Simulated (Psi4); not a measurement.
# CH4FIn (SMILES [CH3][InH][F]) at B3LYP/def2-SVPD (core potential)

Aim: the vertical singlet–triplet gap of CH4FIn at B3LYP/def2-SVPD (core potential), from 2 runs. Input form: a Python script.

Program for the calculation: Psi4 1.11.

1 further run of the same task is left out (set aside as unsound or not needed).

## 1. The system as given

The species is CH4FIn (7 atoms), meant as a singlet with charge 0. SMILES: `[CH3][InH][F]`. The shape comes from GFN2-xTB, which is rough for such elements, and wasn't checked as a minimum.

Bond lengths: C1–In2 2.214 Å, In2–F3 1.965 Å, C1–H4 1.085 Å, C1–H5 1.087 Å, C1–H6 1.086 Å, In2–H7 1.719 Å. Angles: C1–In2–F3 108.7°, C1–In2–H7 144.7°, F3–In2–H7 106.6°, In2–C1–H4 111.4°, In2–C1–H5 103.2°, In2–C1–H6 109.0°, H4–C1–H5 111.5°, H4–C1–H6 110.8°, H5–C1–H6 110.7°.

## 2. Energy and gradient at B3LYP/def2-SVPD (core potential)

File calc.py:

```python
import psi4

psi4.set_memory(1600000000)
psi4.set_num_threads(1)
psi4.core.set_output_file('psi4.out', False)

m = psi4.geometry("""
0 1
C     -1.82025979     0.86148835    -0.55480469
In     2.03028395    -0.61718455     0.14938285
F      1.93286857    -2.80847317     3.14554362
H     -2.28879849     0.81069251    -2.54941062
H     -3.01549267    -0.40836982     0.53129650
H     -1.94464157     2.77542186     0.17464849
H      5.10603999    -0.61357518    -0.89663725
units au
symmetry c1
""")

psi4.set_options({
    'basis': 'def2-SVPD',
    'puream': True,
    'e_convergence': 1e-09,
    'd_convergence': 1e-08,
    'scf_type': 'pk',
    'dft_radial_points': 99,
    'dft_spherical_points': 590,
})

energy_value, wavefunction = psi4.gradient('B3LYP', return_wfn=True)
print('gradient / Eh bohr^-1')
print(energy_value.np.round(6))
print(f'energy = {wavefunction.energy():.10f} Eh')
```

Run with:

```bash
$ python calc.py
```

psi4.out:

```text
[...]
    !!!  WARNING: ECP capability is in beta. Please check occupations closely.  !!!
[...]
  Running in c1 symmetry.
[...]
  Nuclear repulsion =  124.333356762678548
[...]
  Multiplicity = 1
[...]
  Nalpha       = 20
  Nbeta        = 20
[...]
    Number of basis functions: 107
[...]
   @RKS iter   1:  -330.04975215971746   -9.43134e-01   8.73889e-03 ADIIS/DIIS
[...]
   @RKS iter  11:  -330.47198605025591   -5.85487e-12   5.45171e-09 DIIS
[...]
    Orbital Energies [Eh]
    ---------------------
    Doubly Occupied:
       1A    -24.611504     2A    -10.200906     3A     -4.688127
       4A     -3.097949     5A     -3.087535     6A     -3.085438
       7A     -1.063335     8A     -0.787675     9A     -0.780443
      10A     -0.778638    11A     -0.775097    12A     -0.773032
      13A     -0.685475    14A     -0.434866    15A     -0.422268
      16A     -0.420738    17A     -0.353110    18A     -0.348597
      19A     -0.338211    20A     -0.291134
[...]
  @RKS Final Energy:  -330.47198605025591
   => Energetics <=
    Nuclear Repulsion Energy =            124.3333567626785481
    One-Electron Energy =                -775.8805092046330856
    Two-Electron Energy =                 348.7471842832341622
    DFT Exchange-Correlation Energy =     -27.6720178915355675
    Empirical Dispersion Energy =           0.0000000000000000
    VV10 Nonlocal Energy =                  0.0000000000000000
    Total Energy =                       -330.4719860502559072
[...]
 Multipole Moments:
 ------------------------------------------------------------------------------------
     Multipole            Electronic (a.u.)      Nuclear  (a.u.)        Total (a.u.)
 ------------------------------------------------------------------------------------
 L = 1.  Multiply by 2.5417464519 to convert [e a0] to [Debye]
 Dipole X            :         18.4004574          -18.6633688           -0.2629114
 Dipole Y            :          1.6731283           -0.7971982            0.8759302
 Dipole Z            :         -8.4636466            7.3684873           -1.0951593
 Magnitude           :                                                    1.4267971
[...]
  -Total Gradient:
     Atom            X                  Y                   Z
    ------   -----------------  -----------------  -----------------
       1       -0.019055689636     0.009672234469    -0.005204442662
       2        0.006841760438    -0.013617304374     0.015847660579
       3        0.001769493910     0.010465978557    -0.014842186386
       4        0.002086507223    -0.000242014585     0.007715974625
       5        0.006699814564     0.002280273984    -0.002587747686
       6        0.001368802057    -0.007375866152    -0.002416103435
       7        0.000363445332    -0.001120126410     0.001377726716
[...]
```

On the terminal:

```text
gradient / Eh bohr^-1
[[-0.019056  0.009672 -0.005204]
 [ 0.006842 -0.013617  0.015848]
 [ 0.001769  0.010466 -0.014842]
 [ 0.002087 -0.000242  0.007716]
 [ 0.0067    0.00228  -0.002588]
 [ 0.001369 -0.007376 -0.002416]
 [ 0.000363 -0.00112   0.001378]]
energy = -330.4719860503 Eh
```

Run time: 20 s. Hardware: 1 thread of Intel Xeon 6975P-C (Granite Rapids), shared host; peak memory 0.61 GiB.

## 3. The triplet: a single-point energy at UB3LYP/def2-SVPD (core potential)

File ch4fin.xyz:

```xyz
7
CH4FIn
C     -0.963240     0.455880    -0.293590
In     1.074380    -0.326600     0.079050
F      1.022830    -1.486180     1.664550
H     -1.211180     0.429000    -1.349090
H     -1.595730    -0.216100     0.281150
H     -1.029060     1.468690     0.092420
H      2.702000    -0.324690    -0.474480
```

File job.py:

```python
import psi4

psi4.set_memory('1600 MB')
psi4.set_num_threads(1)
psi4.core.set_output_file('psi4.out', False)

with open('ch4fin.xyz') as f:
    atoms = ''.join(f.readlines()[2:])
geom = psi4.geometry('0 3\n' + atoms + 'symmetry c1')

psi4.set_options({
    'basis': 'def2-SVPD',
    'reference': 'uks',
    'puream': True,
    'e_convergence': 1e-09,
    'd_convergence': 1e-08,
    'scf_type': 'pk',
    'dft_radial_points': 99,
    'dft_spherical_points': 590,
    'maxiter': 200,
})

e_tot, wfn = psi4.energy('b3lyp', return_wfn=True)
print('E =', round(e_tot, 9))
for k, v in sorted(psi4.core.scalar_variables().items()):
    print(f'{k:45s} {v:18.10f}')
```

Run with:

```bash
$ python job.py
```

psi4.out:

```text
[...]
    !!!  WARNING: ECP capability is in beta. Please check occupations closely.  !!!
[...]
  Running in c1 symmetry.
[...]
  Nuclear repulsion =  124.333356673390298
[...]
  Multiplicity = 3
[...]
  Nalpha       = 21
  Nbeta        = 19
[...]
    Number of basis functions: 107
[...]
   @UKS iter   1:  -329.83918514382106   -7.07530e-01   8.75319e-03 DIIS/ADIIS
[...]
   @UKS iter  20:  -330.29154142733023   -3.06954e-12   5.03702e-09 DIIS
[...]
   @S^2 Observed:                2.010962529E+00
[...]
    Orbital Energies [Eh]
    ---------------------
    Alpha Occupied:
       1A    -24.639894     2A    -10.278240     3A     -4.691033
       4A     -3.097154     5A     -3.091853     6A     -3.090357
       7A     -1.089139     8A     -0.806266     9A     -0.788574
      10A     -0.780333    11A     -0.775275    12A     -0.773152
      13A     -0.743339    14A     -0.480304    15A     -0.476836
      16A     -0.464648    17A     -0.393921    18A     -0.370914
      19A     -0.370715    20A     -0.357318    21A     -0.118785
    Alpha Virtual:
      22A     -0.078581    23A     -0.008556    24A      0.000360
      25A      0.036678    26A      0.051347    27A      0.056568
[...]
  @UKS Final Energy:  -330.29154142733023
   => Energetics <=
    Nuclear Repulsion Energy =            124.3333566733902984
    One-Electron Energy =                -774.9461131934326659
    Two-Electron Energy =                 347.9181167615780623
    DFT Exchange-Correlation Energy =     -27.5969016688659572
    Empirical Dispersion Energy =           0.0000000000000000
    VV10 Nonlocal Energy =                  0.0000000000000000
    Total Energy =                       -330.2915414273302304
[...]
 Multipole Moments:
 ------------------------------------------------------------------------------------
     Multipole            Electronic (a.u.)      Nuclear  (a.u.)        Total (a.u.)
 ------------------------------------------------------------------------------------
 L = 1.  Multiply by 2.5417464519 to convert [e a0] to [Debye]
 Dipole X            :         17.6478219          -18.6633688           -1.0155469
 Dipole Y            :          1.8471468           -0.7971982            1.0499487
 Dipole Z            :         -8.4042116            7.3684873           -1.0357243
 Magnitude           :                                                    1.7906570
[...]
```

On the terminal:

```text
E = -330.291541427
CURRENT ENERGY                                   -330.2915414273
CURRENT REFERENCE ENERGY                         -330.2915414273
DD SOLVATION ENERGY                                 0.0000000000
DFT FUNCTIONAL TOTAL ENERGY                      -330.2915414273
DFT TOTAL ENERGY                                 -330.2915414273
DFT VV10 ENERGY                                     0.0000000000
DFT XC ENERGY                                     -27.5969016689
GRID ELECTRONS ALPHA                               20.9999937882
GRID ELECTRONS BETA                                18.9999943732
GRID ELECTRONS TOTAL                               39.9999881614
NUCLEAR REPULSION ENERGY                          124.3333566734
ONE-ELECTRON ENERGY                              -774.9461131934
PCM POLARIZATION ENERGY                             0.0000000000
PE ENERGY                                           0.0000000000
SCF ITERATION ENERGY                             -330.2915414273
SCF ITERATIONS                                     20.0000000000
SCF TOTAL ENERGY                                 -330.2915414273
TWO-ELECTRON ENERGY                               347.9181167616
XC GRID RADIAL POINTS                              99.0000000000
XC GRID SPHERICAL POINTS                          590.0000000000
XC GRID TOTAL POINTS                           392587.0000000000
```

Run time: 34 s. Hardware: 1 thread of Intel Xeon 6975P-C (Granite Rapids), shared host; peak memory 0.61 GiB.

## 4. What came out

Level: B3LYP/def2-SVPD (core potential).

| quantity | value |
| --- | --- |
| singlet: total energy | -330.47199 Eh |
| singlet: dipole moment | 3.63 D |
| singlet: HOMO energy | -7.92 eV |
| singlet: LUMO energy | -1.82 eV |
| singlet: HOMO–LUMO gap | 6.10 eV |
| singlet: largest force on an atom | 1.131 eV/Å |
| triplet: total energy | -330.29154 Eh |
| triplet: dipole moment | 4.55 D |
| triplet: HOMO energy (highest over α and β) | -3.23 eV |
| triplet: ⟨S²⟩ | 2.011 |
| vertical energy of the triplet above the singlet | 4.910 eV |

What this shows: At this shape the triplet lies 4.91 eV (113 kcal/mol) above the singlet. The largest force (singlet) is 1.13 eV/Å: the shape isn't a stationary point for this species at this level.
